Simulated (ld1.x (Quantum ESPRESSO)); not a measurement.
# A TM potential for silver, from input to tests

Task: generate the file, and judge it by its errors in other configurations, its logarithmic derivatives, its ghosts and its cutoff.

Program: ld1.x (Quantum ESPRESSO) 7.5. Reference atom: PBEsol, scalar-relativistic, spherical and spin-unpolarised. All values are calculated.

## Step 1: The atom and the settings

Typed settings, in words:

* element: silver (Ag, Z = 47)
* type: norm-conserving Troullier–Martins (Kleinman–Bylander form)
* frozen core: [Kr]
* valence charge: 11
* reference configuration: 4d10 5s1 5p0
* partial waves: 5s (bound): rc 2.05 bohr; 5p (bound, empty): rc 3.50 bohr; 4d (bound): rc 2.00 bohr
* local potential: the d channel
* core correction: Bessel-smoothed model core, default radius (core density twice the valence density)

The outer shells as boxes (Hund's rule for the drawing; the calculation is spin-unpolarised):

```
[Kr] core
4d [↑↓][↑↓][↑↓][↑↓][↑↓]
5s [↑ ]
5p [  ][  ][  ]
```

The nodes and maxima of the atom's own shells, from an earlier all-electron run, set the scale for the radii.

All-electron outer shells of the reference configuration (PBEsol, scalar-relativistic, ld1.x):

| shell | level (eV) | outermost node (bohr) | outermost maximum (bohr) |
| --- | --- | --- | --- |
| 4s | -94.97 | 0.44 | 0.82 |
| 4p | -58.51 | 0.44 | 0.87 |
| 4d | -7.45 | 0.43 | 1.04 |
| 5s | -4.42 | 1.11 | 2.49 |
| 5p | -0.67 | 1.25 | 3.76 |

## Step 2: The generation run

Input file Ag.in:

```
 &input
   title='Ag', zed=47., rel=1, dft='PBESOL', iswitch=3,
   config='[Kr] 4d10 5s1 5p0',
   nld=3, rlderiv=3.80, eminld=-3.0, emaxld=5.0, deld=0.02
 /
 &inputp
   pseudotype=2, tm=.true., lloc=2,
   nlcc=.true., new_core_ps=.true.,
   file_pseudopw='Ag.UPF', file_wfcaegen='ae.wfc', file_wfcncgen='nc.wfc', file_beta='beta', file_chi='chi'
 /
3
5S  1  0   1.00   0.00  2.05  2.05  0.0
5P  2  1   0.00   0.00  3.50  3.50  0.0
4D  3  2  10.00   0.00  2.00  2.00  0.0
 &test
   configts(1)='4d10 5s1 5p0'
 /
```

Started as:

```
ld1.x < Ag.in > Ag.out
```

The output, Ag.out (without the banner and most projector matrices):

```text
     Program LD1 v.7.5
     --------------------------- All-electron run ----------------------------

     Ag
     scalar relativistic calculation

     atomic number is 47.00
     dft =PBESOL   lsd =0 sic =0 latt =0  beta=0.20 tr2=1.0E-14
     Exchange-correlation= PBESOL
                           (   1   4  10   8   0   0   0)
     mesh =1237 r(mesh) =  99.46963 a.u. xmin = -7.00 dx = 0.01250
     1 Ry =  13.60569312 eV, c = 137.03599908

     n l     nl                  e(Ry)          e(Ha)          e(eV)
     1 0     1S 1( 2.00)     -1860.7139      -930.3570    -25316.3028
     2 0     2S 1( 2.00)      -273.9810      -136.9905     -3727.7009
     2 1     2P 1( 6.00)      -245.7977      -122.8988     -3344.2476
     3 0     3S 1( 2.00)       -50.2097       -25.1048      -683.1372
     3 1     3P 1( 6.00)       -40.9546       -20.4773      -557.2152
     4 0     4S 1( 2.00)        -6.9800        -3.4900       -94.9679
     4 1     4P 1( 6.00)        -4.3006        -2.1503       -58.5130
     3 2     3D 1(10.00)       -26.3487       -13.1744      -358.4925
     4 2     4D 1(10.00)        -0.5478        -0.2739        -7.4526
     5 0     5S 1( 1.00)        -0.3249        -0.1624        -4.4204
     5 1     5P 1( 0.00)        -0.0491        -0.0246        -0.6684

     final scf error:  4.3E-15 reached in  26 iterations

     Etot =  -10627.010055 Ry,   -5313.505027 Ha, -144587.837622 eV

     Ekin =   11039.570900 Ry,    5519.785450 Ha,  150201.013874 eV
     Encl =  -25693.276698 Ry,  -12846.638349 Ha, -349574.838074 eV
     Eh   =    4319.743760 Ry,    2159.871880 Ha,   58773.107973 eV
     Exc  =    -293.048017 Ry,    -146.524009 Ha,   -3987.121395 eV

     normalization and overlap integrals

     s(1S/1S) =  1.000000  <r> =   0.0311  <r2> =    0.0013  r(max) =   0.0202
     s(2S/2S) =  1.000000  <r> =   0.1350  <r2> =    0.0215  r(max) =   0.1136
     s(2P/2P) =  1.000000  <r> =   0.1177  <r2> =    0.0169  r(max) =   0.0907
     s(3S/3S) =  1.000000  <r> =   0.3688  <r2> =    0.1556  r(max) =   0.3328
     s(3P/3P) =  1.000000  <r> =   0.3678  <r2> =    0.1571  r(max) =   0.3246
     s(4S/4S) =  1.000000  <r> =   0.9118  <r2> =    0.9430  r(max) =   0.8186
     s(4P/4P) =  1.000000  <r> =   1.0010  <r2> =    1.1503  r(max) =   0.8714
     s(3D/3D) =  1.000000  <r> =   0.3459  <r2> =    0.1426  r(max) =   0.2725
     s(4D/4D) =  1.000000  <r> =   1.4189  <r2> =    2.5100  r(max) =   1.0381
     s(5S/5S) =  1.000000  <r> =   3.1342  <r2> =   11.4663  r(max) =   2.4902
     s(5P/5P) =  1.000000  <r> =   5.3545  <r2> =   35.4286  r(max) =   3.7616

     ------------------------ End of All-electron run ------------------------

     --------------------- Generating NC pseudopotential ---------------------

      Generating local pot.: lloc=2, matching radius rcloc =   2.0000

      Computing core charge for nlcc:

       r > 0.79 : true rho core
      Core charge pseudized with two Bessel functions
      Integrated core pseudo-charge :  11.96

      Wfc   5S  rcut= 2.064  Using Troullier-Martins method

      Wfc   5P  rcut= 3.490  Using Troullier-Martins method

     ------------------- End of pseudopotential generation -------------------

     [... the all-electron block is printed once more ...]


     Computing logarithmic derivative in   3.78529
     Computing logarithmic derivative in   3.78529
     Computing the partial wave expansion
     R is outside the sphere for l=    0 j= 0.00
     R is outside the sphere for l=    1 j= 0.00
       no projector for channel:   2

     ---------------------- Testing the pseudopotential ----------------------

     Ag
     scalar relativistic calculation

     atomic number is 47.00   valence charge is 11.00
     dft =PBESOL   lsd =0 sic =0 latt =0  beta=0.20 tr2=1.0E-14
     mesh =1237 r(mesh) =  99.46963 xmin = -7.00 dx = 0.01250

     n l     nl             e AE (Ry)        e PS (Ry)    De AE-PS (Ry)
     3 2     4D   1(10.00)       -0.54776       -0.54776        0.00000
     1 0     5S   1( 1.00)       -0.32490       -0.32490        0.00000
     2 1     5P   1( 0.00)       -0.04913       -0.04913        0.00000

     eps = 2.7E-16  iter = 14

     Etot =  -10627.010055 Ry,   -5313.505027 Ha, -144587.837622 eV
     Etotps =   -97.388171 Ry,     -48.694086 Ha,   -1325.033572 eV

     Ekin =      63.722201 Ry,      31.861101 Ha,     866.984716 eV
     Encl =    -193.810993 Ry,     -96.905497 Ha,   -2636.932895 eV
     Ehrt =      71.117668 Ry,      35.558834 Ha,     967.605168 eV
     Ecxc =     -38.843158 Ry,     -19.421579 Ha,    -528.488092 eV
     (Ecc =     -22.375408 Ry,     -11.187704 Ha,    -304.432934 eV)
     Epseu=       0.426111 Ry,       0.213055 Ha,       5.797532 eV

     ---------------------- End of pseudopotential test ----------------------
```

Wall time 2.5 s (1 thread of Neoverse-V1, shared host). This counts the later configuration tests of the new file too.

Partial waves on a coarse radial grid (AE all-electron, PS pseudo):

```
r (bohr)    5s AE   5s PS
   0.175   0.0478  0.0196
   0.350   0.1168  0.0411
   0.525  -0.1513  0.0661
   0.700  -0.2707  0.0971
   0.875  -0.2087  0.1365
   1.050  -0.0572  0.1867
   1.225   0.1124  0.2495
   1.400   0.2649  0.3242
   1.575   0.3879  0.4054
   1.750   0.4803  0.4829
   1.925   0.5453  0.5453
   2.100   0.5872  0.5872
   2.275   0.6105  0.6105
   2.450   0.6192  0.6192
   2.625   0.6166  0.6166
   2.800   0.6054  0.6054
   2.975   0.5879  0.5879
   3.150   0.5658  0.5658
   3.325   0.5405  0.5405
   3.500   0.5132  0.5132
   3.675   0.4848  0.4848
   3.850   0.4560  0.4560
   4.025   0.4273  0.4273
   4.200   0.3991  0.3991
   4.375   0.3718  0.3718
   4.550   0.3455  0.3455
```

## Step 3: Configuration tests

Input file Ag.test.in:

```
 &input
   title='Ag', zed=47., rel=1, dft='PBESOL', iswitch=2,
   config='[Kr] 4d10 5s1 5p0'
 /
 &test
   file_pseudo='Ag.UPF', nconf=8,
   configts(1)='4d10 5s1 5p0',
   configts(2)='4d10 5s0 5p0',
   configts(3)='4d9 5s0 5p0',
   configts(4)='4d8 5s0 5p0',
   configts(5)='4d10 5s0 5p1',
   configts(6)='4d7 5s0 5p0',
   configts(7)='4d10 5s0.5 5p0',
   configts(8)='4d9 5s1 5p1'
 /
```

Started as:

```
ld1.x < Ag.test.in > Ag.test.out
```

Ag.test.out, the pseudopotential blocks, each with the warnings that came before it:

```text
     ---------------------- Testing the pseudopotential ----------------------

     Ag
     scalar relativistic calculation

     atomic number is 47.00   valence charge is 11.00
     dft =PBESOL   lsd =0 sic =0 latt =0  beta=0.20 tr2=1.0E-14
     mesh =1237 r(mesh) =  99.46963 xmin = -7.00 dx = 0.01250

     n l     nl             e AE (Ry)        e PS (Ry)    De AE-PS (Ry)
     3 2     4D   1(10.00)       -0.54776       -0.54776        0.00000
     1 0     5S   1( 1.00)       -0.32490       -0.32490        0.00000
     2 1     5P   1( 0.00)       -0.04913       -0.04913        0.00000

     eps = 1.7E-16  iter = 14

     Etot =  -10627.010055 Ry,   -5313.505027 Ha, -144587.837622 eV
     Etotps =   -97.388171 Ry,     -48.694086 Ha,   -1325.033572 eV

     Ekin =      63.722201 Ry,      31.861101 Ha,     866.984715 eV
     Encl =    -193.810993 Ry,     -96.905497 Ha,   -2636.932895 eV
     Ehrt =      71.117668 Ry,      35.558834 Ha,     967.605168 eV
     Ecxc =     -38.843158 Ry,     -19.421579 Ha,    -528.488092 eV
     (Ecc =     -22.375408 Ry,     -11.187704 Ha,    -304.432934 eV)
     Epseu=       0.426111 Ry,       0.213055 Ha,       5.797532 eV

     ---------------------- End of pseudopotential test ----------------------

     ---------------------- Testing the pseudopotential ----------------------

     Ag
     [...]
     n l     nl             e AE (Ry)        e PS (Ry)    De AE-PS (Ry)
     3 2     4D   1(10.00)       -1.14970       -1.14835       -0.00134
     1 0     5S   1( 0.00)       -0.82558       -0.82742        0.00183
     2 1     5P   1( 0.00)       -0.45342       -0.45492        0.00151

     eps = 8.4E-15  iter = 10

     Etot =  -10626.440783 Ry,   -5313.220392 Ha, -144580.092288 eV
     Etotps =   -96.818058 Ry,     -48.409029 Ha,   -1317.276788 eV
     dEtot_ae =       0.569272 Ry
     dEtot_ps =       0.570113 Ry,   Delta E=      -0.000842 Ry

     [...]
     ---------------------- End of pseudopotential test ----------------------

     Warning: n=2, l=1 expected 0 nodes, found 1
     ---------------------- Testing the pseudopotential ----------------------

     Ag
     [...]
     n l     nl             e AE (Ry)        e PS (Ry)    De AE-PS (Ry)
     3 2     4D   1( 9.00)       -2.12305       -2.13282        0.00977  !
     1 0     5S   1( 0.00)       -1.52198       -1.52469        0.00270
     2 1     5P   1( 0.00)       -1.04282       -1.04282        0.00000

     eps = 9.2E-15  iter = 10

     Etot =  -10624.815478 Ry,   -5312.407739 Ha, -144557.978886 eV
     Etotps =   -95.189258 Ry,     -47.594629 Ha,   -1295.115827 eV
     dEtot_ae =       2.194577 Ry
     dEtot_ps =       2.198914 Ry,   Delta E=      -0.004337 Ry

     [...]
     ---------------------- End of pseudopotential test ----------------------

     Warning: n=1, l=0 expected 0 nodes, found 1
     ---------------------- Testing the pseudopotential ----------------------

     Ag
     [...]
     n l     nl             e AE (Ry)        e PS (Ry)    De AE-PS (Ry)
     3 2     4D   1( 8.00)       -3.21369       -3.24438        0.03069  !
     1 0     5S   1( 0.00)       -2.30154       -2.30154        0.00000
     2 1     5P   1( 0.00)       -1.72883       -1.72883        0.00000

     eps = 7.7E-15  iter = 10

     Etot =  -10622.156167 Ry,   -5311.078084 Ha, -144521.797113 eV
     Etotps =   -92.510178 Ry,     -46.255089 Ha,   -1258.665090 eV
     dEtot_ae =       4.853888 Ry
     dEtot_ps =       4.877993 Ry,   Delta E=      -0.024106 Ry

     [...]
     ---------------------- End of pseudopotential test ----------------------

     ---------------------- Testing the pseudopotential ----------------------

     Ag
     [...]
     n l     nl             e AE (Ry)        e PS (Ry)    De AE-PS (Ry)
     3 2     4D   1(10.00)       -0.69492       -0.69408       -0.00084
     1 0     5S   1( 0.00)       -0.42467       -0.42500        0.00033
     2 1     5P   1( 1.00)       -0.12339       -0.12354        0.00014

     eps = 6.1E-15  iter = 19

     Etot =  -10626.721252 Ry,   -5313.360626 Ha, -144583.908255 eV
     Etotps =   -97.099212 Ry,     -48.549606 Ha,   -1321.102075 eV
     dEtot_ae =       0.288803 Ry
     dEtot_ps =       0.288960 Ry,   Delta E=      -0.000157 Ry

     [...]
     ---------------------- End of pseudopotential test ----------------------

     ---------------------- Testing the pseudopotential ----------------------

     Ag
     [...]
     n l     nl             e AE (Ry)        e PS (Ry)    De AE-PS (Ry)
     3 2     4D   1( 7.00)       -4.40111       -4.46079        0.05969  !
     1 0     5S   1( 0.00)       -3.15075       -3.69850        0.54775  !
     2 1     5P   1( 0.00)       -2.49306       -2.49306        0.00000

     eps = 3.6E-16  iter = 10

     Etot =  -10618.356719 Ry,   -5309.178360 Ha, -144470.102990 eV
     Etotps =   -88.665590 Ry,     -44.332795 Ha,   -1206.356808 eV
     dEtot_ae =       8.653336 Ry
     dEtot_ps =       8.722581 Ry,   Delta E=      -0.069245 Ry

     [...]
     ---------------------- End of pseudopotential test ----------------------

     ---------------------- Testing the pseudopotential ----------------------

     Ag
     [...]
     n l     nl             e AE (Ry)        e PS (Ry)    De AE-PS (Ry)
     3 2     4D   1(10.00)       -0.83643       -0.83565       -0.00078
     1 0     5S   1( 0.50)       -0.56645       -0.56709        0.00064
     2 1     5P   1( 0.00)       -0.23895       -0.23938        0.00043

     eps = 5.9E-15  iter = 11

     Etot =  -10626.788108 Ry,   -5313.394054 Ha, -144584.817875 eV
     Etotps =   -97.166036 Ry,     -48.583018 Ha,   -1322.011265 eV
     dEtot_ae =       0.221947 Ry
     dEtot_ps =       0.222135 Ry,   Delta E=      -0.000188 Ry

     [...]
     ---------------------- End of pseudopotential test ----------------------

     BEWARE! Errors in PS-KS equations
     Warning: n=3, l=2 expected 0 nodes, found 1
     ---------------------- Testing the pseudopotential ----------------------

     Ag
     [...]
     n l     nl             e AE (Ry)        e PS (Ry)    De AE-PS (Ry)
     3 2     4D   1( 9.00)       -0.92004       -0.00000       -0.92004  !
     1 0     5S   1( 1.00)       -0.49902       -0.00000       -0.49902  !
     2 1     5P   1( 1.00)       -0.15307       -0.00000       -0.15307  !

     eps = 6.4E-15  iter =131

     Etot =  -10626.377435 Ry,   -5313.188717 Ha, -144579.230389 eV
     Etotps =   -41.425027 Ry,     -20.712513 Ha,    -563.616199 eV
     dEtot_ae =       0.632620 Ry
     dEtot_ps =      55.963145 Ry,   Delta E=     -55.330525 Ry

     [...]
     ---------------------- End of pseudopotential test ----------------------
```

1 test gave no usable energy difference (4d9 5s1 5p1).

The tests as a table, with energies relative to 4d10 5s1 5p0. A star marks tests that logged a warning.

```csv
valence configuration,charge,ΔE all-electron (eV),error AE − PS (meV)
4d10 5s0 5p0,+1,7.745,-11
4d9 5s0 5p0 *,+2,29.859,-59
4d8 5s0 5p0 *,+3,66.041,-328
4d10 5s0 5p1,0,3.929,-2.1
4d7 5s0 5p0,+4,117.735,-942
4d10 5s0.5 5p0,+0.5,3.020,-2.6
```

## Step 4: Logarithmic derivatives

Taken from the files of the generation run. The phase is arctan(r·u′/u) with u = r·R, unwrapped, with energies in Ry. A pole is an energy at which the radial function vanishes at the test radius. The pseudo phase is shifted by a multiple of π to meet the all-electron one at the reference energy. Levels narrower than the energy grid can be missing from the poles. The last column is the largest difference on the grid between −1 and +1 Ry.

| channel | radius (bohr) | reference (Ry) | poles AE | poles PS | window around the reference with phases within 0.05 rad (Ry) | largest difference near zero (rad) |
| --- | --- | --- | --- | --- | --- | --- |
| s | 3.79 | -0.32 | 0.10, 3.61 | 0.10, 3.24 | below 1.2 | 0.009 |
| p | 3.79 | -0.05 | 0.78, 4.47 | -1.47, 0.78, 4.19 | -1.5 to 2.0 | 0.001 |
| d | 3.79 | -0.55 | -0.52, 2.06 | -0.52, 2.11 | below 3.3 | 0.047 |

Phases (rad) along the scan:

```
E (Ry)    d AE    d PS    p AE    p PS
 -3.00   1.422   1.422   1.413   4.554
 -2.52   1.409   1.409   1.397   4.539
 -2.04   1.392   1.392   1.376   4.517
 -1.56   1.367   1.367   1.343   4.480
 -1.08   1.325   1.325   1.286   1.287
 -0.60   0.914   0.914   1.151   1.151
 -0.12  -1.898  -1.897   0.375   0.375
  0.36  -2.179  -2.173  -1.338  -1.338
  0.84  -3.602  -3.555  -1.591  -1.591
  1.32  -4.470  -4.456  -1.718  -1.720
  1.80  -4.657  -4.648  -1.900  -1.915
  2.28  -4.752  -4.742  -2.730  -2.945
  2.76  -4.839  -4.822  -4.284  -4.358
  3.24  -4.986  -4.939  -4.544  -4.576
  3.72  -5.673  -5.324  -4.636  -4.660
  4.20  -7.419  -7.183  -4.689  -4.714
  4.68  -7.685  -7.634  -4.729  -4.760
```

## Step 5: Plane-wave convergence, by spherical Bessel functions

This step uses the generator's waves and projectors in a separate script. Basis: spherical Bessel functions vanishing at 20 bohr, q² up to the cutoff; potential fixed at the reference.

All-electron valence levels (Ry): 5s -0.3249, 5p -0.0491, 4d -0.5478. The lowest levels of each channel (Ry) by cutoff; the last column sums, over occupied levels, occupation times the distance from the level at 400 Ry. A positive value at high cutoff is not a bound level.

```
cutoff (Ry)     s #1     s #2     p #1     p #2     d #1    f #1  Σ f·Δε (mRy)
          8  -1.4083  -0.3158  -0.0490   0.0562   0.0600  0.1113        6086.4
         12  -3.7949  -0.3206  -0.0490   0.0562   0.0556  0.1113        6038.0
         21  -6.1775  -0.3246  -0.6203  -0.0490  -0.2055  0.1113        3422.7
         30  -6.6180  -0.3247  -1.2568  -0.0490  -0.4309  0.1113        1169.3
         45  -6.6971  -0.3249  -1.4608  -0.0490  -0.5418  0.1113          59.8
         55  -6.6974  -0.3249  -1.4680  -0.0490  -0.5474  0.1113           3.3
         80  -6.6985  -0.3249  -1.4688  -0.0490  -0.5477  0.1113           1.0
        100  -6.6989  -0.3249  -1.4691  -0.0490  -0.5477  0.1113           0.3
        400  -6.6989  -0.3249  -1.4691  -0.0490  -0.5478  0.1113           0.0
```

The sum stays within 10 mRy from 55 Ry and within 1 mRy from 80 Ry. The sum leaves out empty levels, which can need more. Ghost test: ghost states, bound below the all-electron valence or empty levels of the same l: s at -91.1 eV, p at -20.0 eV.

## Step 6: Outcome

| quantity | value |
| --- | --- |
| cutoffs for 10 and 1 mRy, occupied levels | 55 Ry and 80 Ry |
| bound ghosts | s at -91.14 eV, p at -19.99 eV |
| largest test error (AE − PS) | -942 meV, for 4d7 5s0 5p0 (1 test unsolved) |
| largest phase difference near zero energy, channels read | 0.047 rad |

A bound ghost (s, p) makes it unfit for use: electrons can fall into a state that the atom doesn't have. Close by lies the frozen 4s level (-95.0 eV). By total energies transferability is poor: the largest error is 942 meV on 117.7 eV, for 4d7 5s0 5p0. That test lies far up in energy; among those under 40 eV, nearer to bonding, the largest error is 59 meV. Of the tests 1 gave no usable energy difference, which is a warning in itself. The potential is of middling hardness: the looser tolerance needs 55 Ry. The slowest occupied level is 4d: taken alone it needs 55 Ry to come within 1 mRy, against 18 Ry for 5s. Of the channels read, d scatters worst near zero energy, by up to 0.05 rad. The pseudo curves have a pole with no partner nearby in the atom's: p at -1.47 Ry. These are tests on the free atom; a crystal test is still owed.
